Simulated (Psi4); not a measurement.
**CH5FGeO (SMILES [CH3][GeH]([OH])[F]) at B3LYP/aug-cc-pVDZ (density fitting with def2-universal-jkfit, sweep point 3)**

What is the vertical ionisation energy of CH5FGeO at B3LYP/aug-cc-pVDZ (density fitting with def2-universal-jkfit, sweep point 3)? 

Program for the calculation: Psi4 1.11.

8 further runs of the same task are left out: 2 for a known fault of the program, 4 that didn't finish, 2 set aside as unsound or not needed.

### Step 1. The system as given

CH5FGeO: 9 atoms, total charge 0, spin state singlet. As SMILES, `[CH3][GeH]([OH])[F]`. The coordinates come from a PBE0-D4/def2-TZVP relaxation. This is one conformer, not always the lowest.

Bond lengths: C1–Ge2 1.923 Å, Ge2–O3 1.766 Å, Ge2–F4 1.745 Å, C1–H5 1.090 Å, C1–H6 1.091 Å, C1–H7 1.090 Å, Ge2–H8 1.538 Å, O3–H9 0.960 Å. Some angles: C1–Ge2–O3 107.0°, C1–Ge2–F4 108.4°, O3–Ge2–F4 106.8°, C1–Ge2–H8 118.4°, O3–Ge2–H8 111.2°, F4–Ge2–H8 104.4°, Ge2–C1–H5 108.9°, Ge2–C1–H6 110.1°, Ge2–C1–H7 110.2°, Ge2–O3–H9 113.6°.

### Step 2. The energy at B3LYP/aug-cc-pVDZ (density fitting with def2-universal-jkfit, sweep point 3)

ch5fgeo.in reads:

```
memory 1600 mb

molecule system {
  0 1
  C     -0.669000     0.976900    -0.584200
  Ge     0.088300    -0.643700     0.121500
  O      1.270000    -0.170700     1.345500
  F      0.974400    -1.438600    -1.153800
  H      0.138900     1.624900    -0.924600
  H     -1.237900     1.493500     0.189700
  H     -1.327100     0.751300    -1.423500
  H     -0.865500    -1.725100     0.656800
  H      1.716500    -0.914700     1.755500
  symmetry c1
}

set puream true
set scf_type df
set dft_radial_points 99
set dft_spherical_points 590
set df_basis_scf def2-universal-jkfit

result, w = energy('b3lyp/aug-cc-pVDZ', return_wfn=True)
```

The run is started by

```sh
$ psi4 ch5fgeo.in ch5fgeo.out -n 1
```

ch5fgeo.out:

```text
[...]
  Running in c1 symmetry.
[...]
  Nuclear repulsion =  316.990008417653371
[...]
  Multiplicity = 1
[...]
  Nalpha       = 30
  Nbeta        = 30
[...]
    Number of basis functions: 150
[...]
   @DF-RKS iter   1: -2292.45813116462250   -3.04428e+00   9.59205e-03 DIIS/ADIIS
[...]
   @DF-RKS iter   9: -2293.30183001754358   -4.49615e-07   3.50524e-07 DIIS
[...]
    Orbital Energies [Eh]
    ---------------------
    Doubly Occupied:
       1A   -398.815445     2A    -49.854398     3A    -44.376865
       4A    -44.376302     5A    -44.375682     6A    -24.673047
       7A    -19.158406     8A    -10.197854     9A     -6.277216
      10A     -4.450255    11A     -4.448118    12A     -4.445563
      13A     -1.280644    14A     -1.271107    15A     -1.265653
      16A     -1.264749    17A     -1.264473    18A     -1.138947
      19A     -0.999376    20A     -0.724500    21A     -0.567224
      22A     -0.491385    23A     -0.444839    24A     -0.427232
      25A     -0.412040    26A     -0.409720    27A     -0.398159
      28A     -0.356563    29A     -0.339599    30A     -0.321110
[...]
  @DF-RKS Final Energy: -2293.30183001754358
   => Energetics <=
    Nuclear Repulsion Energy =            316.9900084176533710
    One-Electron Energy =               -3822.9244697312069547
    Two-Electron Energy =                1297.5915748081072252
    DFT Exchange-Correlation Energy =     -84.9589435120972922
    Empirical Dispersion Energy =           0.0000000000000000
    VV10 Nonlocal Energy =                  0.0000000000000000
    Total Energy =                      -2293.3018300175440345
[...]
 Multipole Moments:
 ------------------------------------------------------------------------------------
     Multipole            Electronic (a.u.)      Nuclear  (a.u.)        Total (a.u.)
 ------------------------------------------------------------------------------------
 L = 1.  Multiply by 2.5417464519 to convert [e a0] to [Debye]
 Dipole X            :          0.9580018           -1.6213398           -0.6633380
 Dipole Y            :         -5.5153182            5.6545829            0.1392647
 Dipole Z            :          0.1119851            0.2756004            0.3875855
 Magnitude           :                                                    0.7807910
[...]
```

Run time: 60 s. Hardware: 1 thread of AMD EPYC 7R43 (Zen 3), shared host; peak memory 1.4 GiB.

### Step 3. The doublet cation

calc.dat reads:

```
memory 1.6 GB

molecule m {
  1 2
  C     -0.669000     0.976900    -0.584200
  Ge     0.088300    -0.643700     0.121500
  O      1.270000    -0.170700     1.345500
  F      0.974400    -1.438600    -1.153800
  H      0.138900     1.624900    -0.924600
  H     -1.237900     1.493500     0.189700
  H     -1.327100     0.751300    -1.423500
  H     -0.865500    -1.725100     0.656800
  H      1.716500    -0.914700     1.755500
  units angstrom
  symmetry c1
}

set {
  basis                aug-cc-pVDZ
  reference            uks
  puream               true
  scf_type             df
  dft_radial_points    99
  dft_spherical_points 590
  df_basis_scf         def2-universal-jkfit
  maxiter              100
}

e_tot, wfn = energy('b3lyp', return_wfn=True)
print_variables()
```

The run is started by

```sh
$ psi4 -i calc.dat -o calc.out -n 1
```

calc.out:

```text
[...]
  Running in c1 symmetry.
[...]
  Nuclear repulsion =  316.990008417653371
[...]
  Multiplicity = 2
[...]
  Nalpha       = 30
  Nbeta        = 29
[...]
    Number of basis functions: 150
[...]
   @DF-UKS iter   1: -2292.13713883061700   -2.72329e+00   9.19598e-03 DIIS/ADIIS
[...]
   @DF-UKS iter  13: -2292.89185528294820   -3.76469e-07   9.63642e-07 DIIS
[...]
   @S^2 Observed:                7.585847861E-01
[...]
    Orbital Energies [Eh]
    ---------------------
    Alpha Occupied:
       1A   -399.078085     2A    -50.116775     3A    -44.638994
       4A    -44.638796     5A    -44.638429     6A    -24.912036
       7A    -19.450859     8A    -10.433940     9A     -6.538545
      10A     -4.710210    11A     -4.709149    12A     -4.708539
      13A     -1.538412    14A     -1.532889    15A     -1.528221
      16A     -1.526371    17A     -1.525185    18A     -1.373684
      19A     -1.280680    20A     -0.956613    21A     -0.822221
      22A     -0.750834    23A     -0.684043    24A     -0.656624
      25A     -0.643801    26A     -0.637749    27A     -0.635660
      28A     -0.618613    29A     -0.605578    30A     -0.585925
    Alpha Virtual:
[...]
  @DF-UKS Final Energy: -2292.89185528294820
   => Energetics <=
    Nuclear Repulsion Energy =            316.9900084176533710
    One-Electron Energy =               -3807.8267446746058340
    Two-Electron Energy =                1282.6087458634970062
    DFT Exchange-Correlation Energy =     -84.6638648894926860
    Empirical Dispersion Energy =           0.0000000000000000
    VV10 Nonlocal Energy =                  0.0000000000000000
    Total Energy =                      -2292.8918552829481996
[...]
 Multipole Moments:
 ------------------------------------------------------------------------------------
     Multipole            Electronic (a.u.)      Nuclear  (a.u.)        Total (a.u.)
 ------------------------------------------------------------------------------------
 L = 1.  Multiply by 2.5417464519 to convert [e a0] to [Debye]
 Dipole X            :          0.7196847           -1.6213398           -0.9016551
 Dipole Y            :         -5.2413052            5.6545829            0.4132777
 Dipole Z            :          0.5563937            0.2756004            0.8319942
 Magnitude           :                                                    1.2946021
[...]
```

It took 2.2 min on 1 thread of AMD EPYC 7R43 (Zen 3), shared host; peak memory 1.4 GiB.

### Step 4. Outcome

At B3LYP/aug-cc-pVDZ (density fitting with def2-universal-jkfit, sweep point 3):

```
                                          quantity           value
                     singlet CH5FGeO: total energy  -2293.30183 Eh
                    singlet CH5FGeO: dipole moment          1.98 D
                      singlet CH5FGeO: HOMO energy        -8.74 eV
                      singlet CH5FGeO: LUMO energy        -0.51 eV
                    singlet CH5FGeO: HOMO–LUMO gap         8.23 eV
                      doublet cation: total energy  -2292.89186 Eh
doublet cation: HOMO energy (highest over α and β)       -15.28 eV
 doublet cation: LUMO energy (lowest over α and β)       -13.57 eV
                              doublet cation: ⟨S²⟩           0.759
vertical ionisation energy (to the doublet cation)       11.156 eV
```

The vertical ionisation energy comes to 11.16 eV (257 kcal/mol). −ε(HOMO) before ionisation, 8.74 eV, is 2.42 eV below this ionisation energy.
